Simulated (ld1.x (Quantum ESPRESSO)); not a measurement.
# A PAW potential for Ga, from input to tests

Task: generate the file, and judge it by its errors in other configurations, its logarithmic derivatives, its ghosts and its cutoff.

Program: ld1.x (Quantum ESPRESSO) 7.5. Reference atom: PBEsol, scalar-relativistic, spherical and spin-unpolarised. All values are calculated.

### 1 Starting point

The settings as typed:

```
element                 : gallium (Ga, Z = 31)
type                    : PAW
frozen core             : [Ar] 3d10
valence charge          : 3
reference configuration : 4s2 4p1
partial waves           : 4s (bound): rcut 1.75, rcutus 2.20 bohr; 4s channel at 0.6 Ry: rcut 1.75, rcutus 2.20 bohr; 4p (bound): rcut 2.35, rcutus 3.10 bohr; 4p channel at 0.7 Ry: rcut 2.35, rcutus 3.10 bohr; 4d channel at 0.45 Ry: rcut 1.90, rcutus 2.20 bohr; 4d channel at 3.2 Ry: rcut 1.90, rcutus 2.20 bohr
local potential         : all-electron potential smoothed inside 2.05 bohr (lloc = -2)
core correction         : Bessel-smoothed model core inside 2.00 bohr
augmentation charge     : PSQ, inside the norm-conserving radii
```

The outer shells as boxes (Hund's rule for the drawing; the calculation is spin-unpolarised):

```
[Ar] core
3d [↑↓][↑↓][↑↓][↑↓][↑↓]
4s [↑↓]
4p [↑ ][  ][  ]
```

The nodes and maxima of the atom's own shells, from an earlier all-electron run, set the scale for the radii.

All-electron outer shells of the reference configuration (PBEsol, scalar-relativistic, ld1.x):

| shell | level (eV) | outermost node (bohr) | outermost maximum (bohr) |
| --- | --- | --- | --- |
| 3p | -98.68 | 0.24 | 0.56 |
| 3d | -19.16 | – | 0.53 |
| 4s | -8.96 | 0.81 | 1.90 |
| 4p | -2.57 | 0.87 | 2.53 |

### 2 Generating the potential

Contents of Ga.in:

```
 &input
   title='Ga', zed=31., rel=1, dft='PBESOL', iswitch=3,
   config='[Ar] 3d10 4s2 4p1 4d-2',
   nld=3, rlderiv=3.35, eminld=-3.0, emaxld=5.0, deld=0.02
 /
 &inputp
   pseudotype=3, lpaw=.true., tm=.true., lloc=-2, rcloc=2.05,
   nlcc=.true., new_core_ps=.true., rcore=2.00,
   which_augfun='PSQ', rmatch_augfun_nc=.true.,
   file_pseudopw='Ga.UPF', file_wfcaegen='ae.wfc', file_wfcncgen='nc.wfc', file_beta='beta', file_chi='chi', file_wfcusgen='us.wfc'
 /
6
4S  1  0   2.00   0.00  1.75  2.20  0.0
4S  1  0   0.00   0.60  1.75  2.20  0.0
4P  2  1   1.00   0.00  2.35  3.10  0.0
4P  2  1   0.00   0.70  2.35  3.10  0.0
4D  3  2  -2.00   0.45  1.90  2.20  0.0
4D  3  2  -2.00   3.20  1.90  2.20  0.0
 &test
   configts(1)='4s2 4p1'
 /
```

On the command line:

```bash
$ ld1.x < Ga.in > Ga.out
```

Output in Ga.out (without the banner and most projector matrices):

```text
     Program LD1 v.7.5
     --------------------------- All-electron run ----------------------------

     Ga
     scalar relativistic calculation

     atomic number is 31.00
     dft =PBESOL   lsd =0 sic =0 latt =0  beta=0.20 tr2=1.0E-14
     Exchange-correlation= PBESOL
                           (   1   4  10   8   0   0   0)
     mesh =1205 r(mesh) = 101.09016 a.u. xmin = -7.00 dx = 0.01250
     1 Ry =  13.60569312 eV, c = 137.03599908

     n l     nl                  e(Ry)          e(Ha)          e(eV)
     1 0     1S 1( 2.00)      -751.2393      -375.6196    -10221.1308
     2 0     2S 1( 2.00)       -92.6973       -46.3486     -1261.2108
     2 1     2P 1( 6.00)       -80.7184       -40.3592     -1098.2298
     3 0     3S 1( 2.00)       -10.8614        -5.4307      -147.7773
     3 1     3P 1( 6.00)        -7.2530        -3.6265       -98.6819
     3 2     3D 1(10.00)        -1.4084        -0.7042       -19.1618
     4 0     4S 1( 2.00)        -0.6587        -0.3294        -8.9623
     4 1     4P 1( 1.00)        -0.1889        -0.0945        -2.5706

     final scf error:  5.8E-15 reached in  29 iterations

     Etot =   -3884.919876 Ry,   -1942.459938 Ha,  -52857.027641 eV

     Ekin =    3950.569792 Ry,    1975.284896 Ha,   53750.240245 eV
     Encl =   -9365.519737 Ry,   -4682.759868 Ha, -127424.387475 eV
     Eh   =    1677.958912 Ry,     838.979456 Ha,   22829.794027 eV
     Exc  =    -147.928843 Ry,     -73.964421 Ha,   -2012.674438 eV

     normalization and overlap integrals

     s(1S/1S) =  1.000000  <r> =   0.0486  <r2> =    0.0032  r(max) =   0.0319
     s(2S/2S) =  1.000000  <r> =   0.2180  <r2> =    0.0561  r(max) =   0.1833
     s(2P/2P) =  1.000000  <r> =   0.1908  <r2> =    0.0446  r(max) =   0.1464
     s(3S/3S) =  1.000000  <r> =   0.6523  <r2> =    0.4915  r(max) =   0.5647
     s(3P/3P) =  1.000000  <r> =   0.6795  <r2> =    0.5450  r(max) =   0.5647
     s(3D/3D) =  1.000000  <r> =   0.8108  <r2> =    0.8637  r(max) =   0.5305
     s(4S/4S) =  1.000000  <r> =   2.3400  <r2> =    6.3737  r(max) =   1.8984
     s(4P/4P) =  1.000000  <r> =   3.3910  <r2> =   13.9148  r(max) =   2.5307

     ------------------------ End of All-electron run ------------------------

     --------------------- Generating PAW atomic setup --------------------

      Generating local potential from pseudized AE potential:
      Matching radius rcloc =   2.0500
      Enforcing V''(0)=0 (lloc=-2)

      Local pseudo, rcloc= 2.046 Estimated cut-off energy=     7.48 Ry

      Computing core charge for nlcc:

       r > 2.02 : true rho core
      Core charge pseudized with two Bessel functions
      Integrated core pseudo-charge :   3.30
      Wfc-us  4S rcutus= 2.206  Estimated cut-off energy=     9.54 Ry
      Wfc-us  4S rcutus= 2.206  Estimated cut-off energy=    12.78 Ry
      Wfc-us  4P rcutus= 3.130  Estimated cut-off energy=     7.85 Ry
      Wfc-us  4P rcutus= 3.130  Estimated cut-off energy=    12.38 Ry
      Wfc-us  4D rcutus= 2.206  Estimated cut-off energy=    21.08 Ry
      Wfc-us  4D rcutus= 2.206  Estimated cut-off energy=    25.56 Ry

     Required augmentation: PSQ   radius:    3.100000

     Q pseudized with Bessel functions
     Expected ecutrho=     113.3351 due to l1=  2   l2=  2

     Estimated PAW energy = -150.247451 Ryd

     The PAW screened D coefficients
     0.75691     0.64216     0.00000     0.00000     0.00000     0.00000
     0.64216     0.55142     0.00000     0.00000     0.00000     0.00000
     0.00000     0.00000     0.10939     0.11134     0.00000     0.00000
     0.00000     0.00000     0.11134     0.10905     0.00000     0.00000
     0.00000     0.00000     0.00000     0.00000     0.13965     0.18501
     0.00000     0.00000     0.00000     0.00000     0.18501     0.16965

     The PAW descreened D coefficients (US)
     0.32740     0.25150     0.00000     0.00000     0.00000     0.00000
     0.25150     0.19428     0.00000     0.00000     0.00000     0.00000
     0.00000     0.00000     0.08522     0.07369     0.00000     0.00000
     0.00000     0.00000     0.07369     0.05294     0.00000     0.00000
     0.00000     0.00000     0.00000     0.00000     0.54711     0.45719
     0.00000     0.00000     0.00000     0.00000     0.45719     0.35174

     ------------------- End of pseudopotential generation -------------------

     [... the all-electron block is printed once more ...]


     Computing logarithmic derivative in   3.35275
     Computing logarithmic derivative in   3.35275
     Computing the partial wave expansion
     R is outside the sphere for l=    0 j= 0.00
     R is outside the sphere for l=    0 j= 0.00
     R is outside the sphere for l=    1 j= 0.00
     R is outside the sphere for l=    1 j= 0.00
     R is outside the sphere for l=    2 j= 0.00
     R is outside the sphere for l=    2 j= 0.00

     ---------------------- Testing the pseudopotential ----------------------

     Ga
     scalar relativistic calculation

     atomic number is 31.00   valence charge is  3.00
     dft = SLA  PW   PSX  PSC   lsd =0 sic =0 latt =0  beta=0.20 tr2=1.0E-14
     mesh =1205 r(mesh) = 101.09016 xmin = -7.00 dx = 0.01250

     n l     nl             e AE (Ry)        e PS (Ry)    De AE-PS (Ry)
     1 0     4S   1( 2.00)       -0.65871       -0.65872        0.00000
     2 1     4P   1( 1.00)       -0.18894       -0.18894        0.00000

     eps = 5.1E-15  iter =  4

     Etot =   -3884.919876 Ry,   -1942.459938 Ha,  -52857.027641 eV
     Etotps =  -150.247454 Ry,     -75.123727 Ha,   -2044.220756 eV

     Ekin =       9.557045 Ry,       4.778522 Ha,     130.030216 eV
     Encl =     -14.944450 Ry,      -7.472225 Ha,    -203.329605 eV
     Ehrt =       3.068793 Ry,       1.534397 Ha,      41.753060 eV
     Ecxc =    -147.928842 Ry,     -73.964421 Ha,   -2012.674426 eV
     (Ecc =      -2.920930 Ry,      -1.460465 Ha,     -39.741277 eV)

     ---------------------- End of pseudopotential test ----------------------
```

It took 1.5 s on 1 thread of Neoverse-V2, shared host. (Generation and the later configuration tests together.)

All-electron and pseudo partial waves u(r) = r·R(r), from the program's wave files:

```
r (bohr)    4p AE   4p PS    4s AE   4s PS
   0.155   0.1029  0.0072   0.1911  0.1061
   0.310  -0.1044  0.0283  -0.1209  0.2093
   0.465  -0.2070  0.0621  -0.3131  0.3073
   0.620  -0.1723  0.1065  -0.2387  0.3975
   0.775  -0.0716  0.1591  -0.0436  0.4782
   0.930   0.0467  0.2168   0.1689  0.5480
   1.085   0.1597  0.2766   0.3534  0.6060
   1.240   0.2587  0.3355   0.4963  0.6517
   1.395   0.3412  0.3907   0.5977  0.6854
   1.550   0.4078  0.4401   0.6632  0.7073
   1.705   0.4600  0.4820   0.6995  0.7181
   1.860   0.4996  0.5156   0.7127  0.7186
   2.015   0.5282  0.5404   0.7085  0.7095
   2.170   0.5475  0.5568   0.6913  0.6913
   2.325   0.5589  0.5657   0.6649  0.6649
   2.480   0.5637  0.5681   0.6321  0.6321
   2.635   0.5630  0.5654   0.5954  0.5954
   2.790   0.5578  0.5588   0.5565  0.5565
   2.945   0.5490  0.5492   0.5167  0.5167
   3.100   0.5373  0.5373   0.4772  0.4772
   3.255   0.5232  0.5232   0.4386  0.4386
   3.410   0.5074  0.5074   0.4016  0.4016
   3.565   0.4904  0.4904   0.3663  0.3663
   3.720   0.4724  0.4724   0.3331  0.3331
   3.875   0.4538  0.4538   0.3021  0.3021
   4.030   0.4349  0.4349   0.2734  0.2734
```

### 3 Transferability test

Contents of Ga.test.in:

```
 &input
   title='Ga', zed=31., rel=1, dft='PBESOL', iswitch=2,
   config='[Ar] 3d10 4s2 4p1 4d-2'
 /
 &test
   file_pseudo='Ga.UPF', nconf=8,
   configts(1)='4s2 4p1',
   configts(2)='4s2 4p0',
   configts(3)='4s1 4p0',
   configts(4)='4s2 4p0.5',
   configts(5)='4s1 4p2',
   configts(6)='4s2 4p1.3',
   configts(7)='4s1 4p1',
   configts(8)='4s0 4p3'
 /
```

On the command line:

```bash
$ ld1.x < Ga.test.in > Ga.test.out
```

Ga.test.out, the pseudopotential blocks:

```text
     ---------------------- Testing the pseudopotential ----------------------

     Ga
     scalar relativistic calculation

     atomic number is 31.00   valence charge is  3.00
     dft =SLA  PW   PSX  PSC   lsd =0 sic =0 latt =0  beta=0.20 tr2=1.0E-14
     mesh =1205 r(mesh) = 101.09016 xmin = -7.00 dx = 0.01250

     n l     nl             e AE (Ry)        e PS (Ry)    De AE-PS (Ry)
     1 0     4S   1( 2.00)       -0.65871       -0.65872        0.00000
     2 1     4P   1( 1.00)       -0.18894       -0.18894        0.00000

     eps = 1.1E-15  iter =  4

     Etot =   -3884.919876 Ry,   -1942.459938 Ha,  -52857.027641 eV
     Etotps =  -150.247454 Ry,     -75.123727 Ha,   -2044.220756 eV

     Ekin =       9.557045 Ry,       4.778522 Ha,     130.030216 eV
     Encl =     -14.944450 Ry,      -7.472225 Ha,    -203.329605 eV
     Ehrt =       3.068793 Ry,       1.534397 Ha,      41.753060 eV
     Ecxc =    -147.928842 Ry,     -73.964421 Ha,   -2012.674426 eV
     (Ecc =      -2.920930 Ry,      -1.460465 Ha,     -39.741277 eV)

     ---------------------- End of pseudopotential test ----------------------

     ---------------------- Testing the pseudopotential ----------------------

     Ga
     [...]
     n l     nl             e AE (Ry)        e PS (Ry)    De AE-PS (Ry)
     1 0     4S   1( 2.00)       -1.20258       -1.20718        0.00460
     2 1     4P   1( 0.00)       -0.66527       -0.66804        0.00277

     eps = 5.2E-15  iter =  9

     Etot =   -3884.502444 Ry,   -1942.251222 Ha,  -52851.348190 eV
     Etotps =  -149.829054 Ry,     -74.914527 Ha,   -2038.528133 eV
     dEtot_ae =       0.417432 Ry
     dEtot_ps =       0.418400 Ry,   Delta E=      -0.000968 Ry

     [...]
     ---------------------- End of pseudopotential test ----------------------

     ---------------------- Testing the pseudopotential ----------------------

     Ga
     [...]
     n l     nl             e AE (Ry)        e PS (Ry)    De AE-PS (Ry)
     1 0     4S   1( 1.00)       -1.91329       -1.94060        0.02731  !
     2 1     4P   1( 0.00)       -1.29739       -1.31905        0.02166  !

     eps = 7.2E-15  iter =  9

     Etot =   -3882.949002 Ry,   -1941.474501 Ha,  -52830.212540 eV
     Etotps =  -148.260944 Ry,     -74.130472 Ha,   -2017.192911 eV
     dEtot_ae =       1.970874 Ry
     dEtot_ps =       1.986510 Ry,   Delta E=      -0.015636 Ry

     [...]
     ---------------------- End of pseudopotential test ----------------------

     ---------------------- Testing the pseudopotential ----------------------

     Ga
     [...]
     n l     nl             e AE (Ry)        e PS (Ry)    De AE-PS (Ry)
     1 0     4S   1( 2.00)       -0.91545       -0.91682        0.00137
     2 1     4P   1( 0.50)       -0.41271       -0.41339        0.00069

     eps = 4.1E-15  iter =  7

     Etot =   -3884.770904 Ry,   -1942.385452 Ha,  -52855.000767 eV
     Etotps =  -150.098340 Ry,     -75.049170 Ha,   -2042.191948 eV
     dEtot_ae =       0.148972 Ry
     dEtot_ps =       0.149115 Ry,   Delta E=      -0.000142 Ry

     [...]
     ---------------------- End of pseudopotential test ----------------------

     ---------------------- Testing the pseudopotential ----------------------

     Ga
     [...]
     n l     nl             e AE (Ry)        e PS (Ry)    De AE-PS (Ry)
     1 0     4S   1( 1.00)       -0.73917       -0.74224        0.00307
     2 1     4P   1( 2.00)       -0.24653       -0.24762        0.00108

     eps = 7.5E-15  iter = 14

     Etot =   -3884.438386 Ry,   -1942.219193 Ha,  -52850.476640 eV
     Etotps =  -149.764812 Ry,     -74.882406 Ha,   -2037.654068 eV
     dEtot_ae =       0.481490 Ry
     dEtot_ps =       0.482643 Ry,   Delta E=      -0.001153 Ry

     [...]
     ---------------------- End of pseudopotential test ----------------------

     ---------------------- Testing the pseudopotential ----------------------

     Ga
     [...]
     n l     nl             e AE (Ry)        e PS (Ry)    De AE-PS (Ry)
     1 0     4S   1( 2.00)       -0.52589       -0.52565       -0.00024
     2 1     4P   1( 1.30)       -0.07414       -0.07411       -0.00002

     eps = 2.0E-15  iter =  7

     Etot =   -3884.958884 Ry,   -1942.479442 Ha,  -52857.558377 eV
     Etotps =  -150.286458 Ry,     -75.143229 Ha,   -2044.751429 eV
     dEtot_ae =      -0.039008 Ry
     dEtot_ps =      -0.039004 Ry,   Delta E=      -0.000005 Ry

     [...]
     ---------------------- End of pseudopotential test ----------------------

     ---------------------- Testing the pseudopotential ----------------------

     Ga
     [...]
     n l     nl             e AE (Ry)        e PS (Ry)    De AE-PS (Ry)
     1 0     4S   1( 1.00)       -1.28250       -1.29145        0.00895  !
     2 1     4P   1( 1.00)       -0.73138       -0.73665        0.00528  !

     eps = 7.4E-15  iter = 12

     Etot =   -3883.958198 Ry,   -1941.979099 Ha,  -52843.943342 eV
     Etotps =  -149.281855 Ry,     -74.640928 Ha,   -2031.083110 eV
     dEtot_ae =       0.961678 Ry
     dEtot_ps =       0.965599 Ry,   Delta E=      -0.003921 Ry

     [...]
     ---------------------- End of pseudopotential test ----------------------
```

1 test gave no usable result (4s0 4p3); the test run stopped with "negative rho".

The tests as a table, with energies relative to 4s2 4p1.

| valence configuration | charge | ΔE all-electron (eV) | error AE − PS (meV) |
| --- | --- | --- | --- |
| 4s2 4p0 | +1 | 5.679 | -13 |
| 4s1 4p0 | +2 | 26.815 | -213 |
| 4s2 4p0.5 | +0.5 | 2.027 | -1.9 |
| 4s1 4p2 | 0 | 6.551 | -16 |
| 4s2 4p1.3 | -0.3 | -0.531 | -0.1 |
| 4s1 4p1 | +1 | 13.084 | -53 |

### 4 Scattering by logarithmic derivatives

Taken from the files of the generation run. The phase is arctan(r·u′/u) with u = r·R, unwrapped, with energies in Ry. A pole is an energy at which the radial function vanishes at the test radius. The pseudo phase is shifted by a multiple of π to meet the all-electron one at the reference energy. Levels narrower than the energy grid can be missing from the poles. Left out: p, where the overlap operator is not positive , so their phases aren't trusted. The last column is the largest difference on the grid between −1 and +1 Ry.

| channel | radius (bohr) | reference (Ry) | poles AE | poles PS | energies with phases within 0.05 rad (Ry) | largest difference near zero (rad) |
| --- | --- | --- | --- | --- | --- | --- |
| s | 3.35 | -0.66 | -0.32, 3.73 | -0.32, 3.69 | the whole range | 0.000 |
| d | 3.35 | 0.45 | -1.41, 1.89 | 1.85, 3.27 | -1.4 to 3.3 | 0.006 |

Phases (rad) along the scan:

```
E (Ry)    d AE     d PS    s AE    s PS
 -3.00   1.402   -1.739   1.379   1.379
 -2.52   1.387   -1.754   1.354   1.354
 -2.04   1.366   -1.772   1.316   1.316
 -1.56   1.328   -1.798   1.242   1.242
 -1.08  -1.827   -1.836   0.974   0.974
 -0.60  -1.895   -1.899  -1.255  -1.255
 -0.12  -2.031   -2.034  -1.659  -1.659
  0.36  -2.495   -2.495  -1.805  -1.805
  0.84  -4.024   -4.030  -2.010  -2.010
  1.32  -4.535   -4.543  -2.719  -2.720
  1.80  -4.692   -4.700  -4.109  -4.111
  2.28  -4.788   -4.797  -4.472  -4.473
  2.76  -4.889   -4.897  -4.597  -4.599
  3.24  -5.081   -5.086  -4.665  -4.667
  3.72  -5.999   -8.816  -4.712  -4.715
  4.20  -7.409  -10.294  -4.751  -4.757
  4.68  -7.664  -10.698  -4.791  -4.804
```

### 5 Plane-wave convergence, by spherical Bessel functions

A separate test, outside the generator: the pseudo-atom's Hamiltonian at the reference potential is diagonalised in spherical Bessel functions j_l(qr) that vanish at 20 bohr, with q² up to the cutoff.

No cutoffs are read. The overlap operator is not positive in p (lowest eigenvalue -0.560), so the test is not defined there. The ghost test is not conclusive.

### 6 Outcome

```
                                                quantity                                    value
                                                 cutoffs                           not determined
                                            bound ghosts                           not determined
                            largest test error (AE − PS)  -213 meV, for 4s1 4p0 (1 test unsolved)
largest phase difference near zero energy, channels read                                0.006 rad
         lowest eigenvalue of the overlap (Bessel basis)                               -0.560 (p)
               density cutoff estimated by the generator                                   113 Ry
```

In words: The overlap operator is not positive definite in p, so a plane-wave run would break down once the basis is large enough. The worst test, 4s1 4p0, is off by 213 meV on 26.8 eV; by total energies transferability rates as poor. No cutoffs are read. Ghosts could not be judged. Near zero energy the phases of the channels with partial waves that could be evaluated agree within 0.006 rad.
